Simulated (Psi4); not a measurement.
**B3LYP/def2-TZVPD (density fitting, core potential, sweep point 4) run of SbF3 (SMILES [F][Sb]([F])[F])**

What is the vertical ionisation energy of SbF3 at B3LYP/def2-TZVPD (density fitting, core potential, sweep point 4)? 

The results are computed with Psi4 1.11.

4 further runs of the same task are left out: 4 set aside as unsound or not needed.

## Step 1: The structure to begin with

The species is SbF3 (4 atoms), meant as a singlet with charge 0. SMILES: `[F][Sb]([F])[F]`. The shape comes from GFN2-xTB, which is rough for such elements, and wasn't checked as a minimum.

Bond lengths: Sb1–F2 1.950 Å, Sb1–F3 1.950 Å, Sb1–F4 1.951 Å. Angles: F2–Sb1–F3 88.2°, F2–Sb1–F4 88.1°, F3–Sb1–F4 88.0°.

## Step 2: A single-point energy at B3LYP/def2-TZVPD (density fitting, core potential, sweep point 4)

Contents of calc.dat:

```
memory 1600 MB

molecule geom {
  0 1
  Sb    -0.004270     0.005580     0.872110
  F      1.568300    -0.029050    -0.280230
  F     -0.758980     1.366260    -0.304070
  F     -0.805050    -1.342800    -0.287810
  symmetry c1
}

set {
  puream true
  scf_type df
  dft_radial_points 50
  dft_spherical_points 194
}

energy('b3lyp/def2-TZVPD')
print_variables()
```

Run with:

```
$ psi4 -i calc.dat -o calc.out -n 1
```

calc.out:

```text
Psi4 1.11 release

   => Loading Basis Set <=

    Name: DEF2-TZVPD
    Role: ORBITAL
    Keyword: BASIS

    !!!  WARNING: ECP capability is in beta. Please check occupations closely.  !!!

         ---------------------------------------------------------
                                   SCF
                              RKS Reference
                        1 Threads,   1525 MiB Core
         ---------------------------------------------------------

  ==> Geometry <==

    Molecular point group: c1
    Full point group: C1

    Geometry (in Angstrom), charge = 0, multiplicity = 1:

       Center              X                  Y                   Z               Mass
    ------------   -----------------  -----------------  -----------------  -----------------
         SB          -0.001824027605     0.002384691827     0.372541619254   120.903812000000
         F            1.570745972395    -0.032245308173    -0.779798380746    18.998403162730
         F           -0.756534027605     1.363064691827    -0.803638380746    18.998403162730
         F           -0.802604027605    -1.345995308173    -0.787378380746    18.998403162730

  Running in c1 symmetry.

  Rotational constants: A =      0.13805  B =      0.13776  C =      0.12065 [cm^-1]
  Rotational constants: A =   4138.63578  B =   4129.92513  C =   3616.91061 [MHz]
  Nuclear repulsion =  215.910875165842015

  Charge       = 0
  Multiplicity = 1
  Electrons    = 50
  Nalpha       = 25
  Nbeta        = 25

  ==> Algorithm <==

  SCF Algorithm Type is DF.
  DIIS enabled.
  MOM disabled.
  Fractional occupation disabled.
  Guess Type is SAD.
  Energy threshold   = 1.00e-06
  Density threshold  = 1.00e-06
  Integral threshold = 1.00e-12

  ==> Primary Basis <==

  Basis Set: DEF2-TZVPD
    Blend: DEF2-TZVPD
    Number of shells: 60
    Number of basis functions: 176
    Number of Cartesian functions: 204
    Spherical Harmonics?: true
    Max angular momentum: 3

  Core potential: DEF2-TZVPD
    Number of shells: 4
    Number of ECP primitives: 18
    Number of ECP core electrons: 28
    Max angular momentum: 3

  ==> DFT Potential <==

   => LibXC <=

    Version 7.1.2

   => Composite Functional: B3LYP <=

    B3LYP Hyb-GGA Exchange-Correlation Functional

    Deriv               =              1
    GGA                 =           TRUE
    Meta                =          FALSE

    Exchange Hybrid     =           TRUE
    MP2 Hybrid          =          FALSE

   => Exchange Functionals <=

    0.0800   Slater exchange
    0.7200         Becke 88

   => Exact (HF) Exchange <=

    0.2000               HF

   => Correlation Functionals <=

    0.1900   Vosko, Wilk & Nusair (VWN5_RPA)
    0.8100   Lee, Yang & Parr

   => LibXC Density Thresholds  <==

    XC_HYB_GGA_XC_B3LYP:  1.00E-15

   => Molecular Quadrature <=

    Radial Scheme          =       TREUTLER
    Pruning Scheme         =           NONE
    Nuclear Scheme         =       TREUTLER

    Blocking Scheme        =         OCTREE
    BS radius alpha        =              1
    Pruning alpha          =              1
    Radial Points          =             50
    Spherical Points       =            194
    Total Points           =          38135
    Total Blocks           =            354
    Max Points             =            252
    Max Functions          =            171
    Weights Tolerance      =       1.00E-15

   => Loading Basis Set <=

    Name: (DEF2-TZVPD AUX)
    Role: JKFIT
    Keyword: DF_BASIS_SCF

  ==> Integral Setup <==

  DFHelper Memory: AOs need 0.110 GiB; user supplied 0.966 GiB.
  SCF_SUBTYPE=INCORE selected. In-core MEM_DF algorithm will be used.
  Using in-core AOs.

  ==> MemDFJK: Density-Fitted J/K Matrices <==

    J tasked:                   Yes
    K tasked:                   Yes
    wK tasked:                   No
    Memory [MiB]:               989
    Algorithm:                 Core
    Schwarz Cutoff:           1E-12
    Mask sparsity (%):       2.5568
    Fitting Condition:        1E-10

   => Auxiliary Basis Set <=

  Basis Set: (DEF2-TZVPD AUX)
    Blend: DEF2-UNIVERSAL-JKFIT
    Number of shells: 121
    Number of basis functions: 449
    Number of Cartesian functions: 588
    Spherical Harmonics?: true
    Max angular momentum: 5

  Cached 100.0% of DFT collocation blocks in 0.152 [GiB].

  Minimum eigenvalue in the overlap matrix is 6.9758835669E-04.
  Reciprocal condition number of the overlap matrix is 9.9391143305E-05.
    Using symmetric orthogonalization.

  ==> Pre-Iterations <==

  SCF Guess: Superposition of Atomic Densities via on-the-fly atomic UHF (no occupation information).

   -------------------------
    Irrep   Nso     Nmo
   -------------------------
     A        176     176
   -------------------------
    Total     176     176
   -------------------------

  ==> Iterations <==

                           Total Energy        Delta E     RMS |[F,P]|

   @DF-RKS iter SAD:  -538.09606820132160   -5.38096e+02   0.00000e+00
   @DF-RKS iter   1:  -539.84710910462502   -1.75104e+00   5.05046e-03 ADIIS/DIIS
   @DF-RKS iter   2:  -539.64967367377233    1.97435e-01   7.04959e-03 ADIIS/DIIS
   @DF-RKS iter   3:  -540.07283336581520   -4.23160e-01   1.79547e-03 ADIIS/DIIS
   @DF-RKS iter   4:  -540.10527995795121   -3.24466e-02   1.39442e-04 ADIIS/DIIS
   @DF-RKS iter   5:  -540.10539030332268   -1.10345e-04   5.64146e-05 DIIS
   @DF-RKS iter   6:  -540.10541768137023   -2.73780e-05   2.26708e-05 DIIS
   @DF-RKS iter   7:  -540.10542224056189   -4.55919e-06   8.08545e-06 DIIS
   @DF-RKS iter   8:  -540.10542288672355   -6.46162e-07   6.93093e-07 DIIS
  Energy and wave function converged.

  ==> Post-Iterations <==

   Electrons on quadrature grid:
      Ntotal   =   49.9998064017 ; deviation = -1.936e-04

    Orbital Energies [Eh]
    ---------------------

    Doubly Occupied:

       1A    -24.668999     2A    -24.668751     3A    -24.668687
       4A     -5.821466     5A     -4.049712     6A     -4.049693
       7A     -4.043777     8A     -1.411880     9A     -1.411849
      10A     -1.403835    11A     -1.403821    12A     -1.399454
      13A     -1.170896    14A     -1.140877    15A     -1.140623
      16A     -0.614462    17A     -0.467620    18A     -0.467408
      19A     -0.448834    20A     -0.422566    21A     -0.422536
      22A     -0.401210    23A     -0.400978    24A     -0.397537
      25A     -0.371027

    Virtual:

      26A     -0.100960    27A     -0.100654    28A     -0.031738
      29A      0.009783    30A      0.070923    31A      0.070938
      32A      0.085793    33A      0.085858    34A      0.090369
      35A      0.090424    36A      0.093550    37A      0.102880
      38A      0.144287    39A      0.158171    40A      0.158234
      41A      0.167884    42A      0.167942    43A      0.175737
      44A      0.253411    45A      0.255406    46A      0.256114
      47A      0.256125    48A      0.307699    49A      0.307730
      50A      0.316206    51A      0.333210    52A      0.333254
      53A      0.362597    54A      0.389823    55A      0.390016
      56A      0.428801    57A      0.486203    58A      0.486673
      59A      0.520013    60A      0.580597    61A      0.581097
      62A      0.629650    63A      0.631491    64A      0.631597
      65A      0.636860    66A      0.637296    67A      0.653692
      68A      0.653855    69A      0.664297    70A      0.691921
      71A      0.718157    72A      0.718363    73A      0.735564
      74A      0.820203    75A      0.833021    76A      0.848281
      77A      0.848719    78A      0.972201    79A      1.013881
      80A      1.014079    81A      1.062078    82A      1.062127
      83A      1.065625    84A      1.068148    85A      1.068599
      86A      1.099404    87A      1.099989    88A      1.119584
      89A      1.145780    90A      1.205079    91A      1.205296
      92A      1.261703    93A      1.280889    94A      1.281033
      95A      1.398483    96A      1.573473    97A      1.573964
      98A      2.201721    99A      2.219304   100A      2.238524
     101A      2.238643   102A      2.267652   103A      2.268020
     104A      2.269052   105A      2.269893   106A      2.286274
     107A      2.291100   108A      2.291400   109A      2.292196
     110A      2.338199   111A      2.415088   112A      2.420541
     113A      2.571788   114A      2.572294   115A      2.617974
     116A      2.649047   117A      2.650335   118A      2.748535
     119A      2.748629   120A      3.319272   121A      3.319491
     122A      3.330486   123A      3.430820   124A      3.472702
     125A      3.473969   126A      3.557032   127A      3.766376
     128A      3.766732   129A      3.920597   130A      4.162956
     131A      4.257452   132A      4.257967   133A      6.855954
     134A      6.857983   135A      6.867814   136A      6.868619
     137A      6.870741   138A      6.876749   139A      6.878037
     140A      6.878568   141A      6.880364   142A      6.882483
     143A      6.884432   144A      6.888528   145A      6.897619
     146A      6.899344   147A      6.911189   148A      6.940862
     149A      6.956707   150A      6.958183   151A      6.995488
     152A      6.999278   153A      7.000710   154A      8.430231
     155A      8.452434   156A      8.457062   157A      8.458065
     158A      8.459389   159A      8.459883   160A      8.470254
     161A      8.473814   162A      8.477317   163A      8.562106
     164A      8.583006   165A      8.584386   166A      8.677228
     167A      8.717398   168A      8.718178   169A     39.198669
     170A     39.199539   171A     39.200243   172A     40.363094
     173A     57.016207   174A     57.122068   175A     57.122575
     176A    112.305002

    Final Occupation by Irrep:
              A
    DOCC [    25 ]
    NA   [    25 ]
    NB   [    25 ]

  @DF-RKS Final Energy:  -540.10542288672355

   => Energetics <=

    Nuclear Repulsion Energy =            215.9108751658420147
    One-Electron Energy =               -1268.9521495933504411
    Two-Electron Energy =                 554.1456132841318549
    DFT Exchange-Correlation Energy =     -41.2097617433470234
    Empirical Dispersion Energy =           0.0000000000000000
    VV10 Nonlocal Energy =                  0.0000000000000000
    Total Energy =                       -540.1054228867235452

Computation Completed

Properties will be evaluated at   0.000000,   0.000000,   0.000000 [a0]

Properties computed using the SCF density matrix

 Multipole Moments:

 ------------------------------------------------------------------------------------
     Multipole            Electronic (a.u.)      Nuclear  (a.u.)        Total (a.u.)
 ------------------------------------------------------------------------------------

 L = 1.  Multiply by 2.5417464519 to convert [e a0] to [Debye]
 Dipole X            :         -0.1265285            0.1181431           -0.0083855
 Dipole Y            :          0.1676696           -0.1544575            0.0132121
 Dipole Z            :         26.1420116          -24.1296843            2.0123273
 Magnitude           :                                                    2.0123881

 ------------------------------------------------------------------------------------

	total time  =          7 seconds =       0.12 minutes

  Variable Map:
  ----------------------------------------------------------------------------
  "CURRENT ENERGY"              =>    -540.105422886724
  "CURRENT REFERENCE ENERGY"    =>    -540.105422886724
  "DD SOLVATION ENERGY"         =>       0.000000000000
  "DFT FUNCTIONAL TOTAL ENERGY" =>    -540.105422886724
  "DFT TOTAL ENERGY"            =>    -540.105422886724
  "DFT VV10 ENERGY"             =>       0.000000000000
  "DFT XC ENERGY"               =>     -41.209761743347
  "GRID ELECTRONS ALPHA"        =>      24.999903200863
  "GRID ELECTRONS BETA"         =>      24.999903200863
  "GRID ELECTRONS TOTAL"        =>      49.999806401726
  "NUCLEAR REPULSION ENERGY"    =>     215.910875165842
  "ONE-ELECTRON ENERGY"         =>   -1268.952149593350
  "PCM POLARIZATION ENERGY"     =>       0.000000000000
  "PE ENERGY"                   =>       0.000000000000
  "SCF ITERATION ENERGY"        =>    -540.105422886724
  "SCF ITERATIONS"              =>       8.000000000000
  "SCF TOTAL ENERGY"            =>    -540.105422886724
  "TWO-ELECTRON ENERGY"         =>     554.145613284132
  "XC GRID RADIAL POINTS"       =>      50.000000000000
  "XC GRID SPHERICAL POINTS"    =>     194.000000000000
  "XC GRID TOTAL POINTS"        =>   38135.000000000000

  Array Variable Map:
  ----------------------------------------------------------------------------
  "CURRENT DIPOLE"              =>      -0.008385471798 ... 2.012327281883 1 by 3
  "SCF DIPOLE"                  =>      -0.008385471798 ... 2.012327281883 1 by 3
  "SCF TOTAL ENERGIES"          =>    -538.096068201322 ... -540.105422886724 1 by 9

    Psi4 run time: 0:00:06.36
```

Run time: 8.1 s. Hardware: 1 thread of Intel Xeon Platinum 8488C (Sapphire Rapids), shared host; peak memory 0.48 GiB.

(Continued in part 2 of 2.)
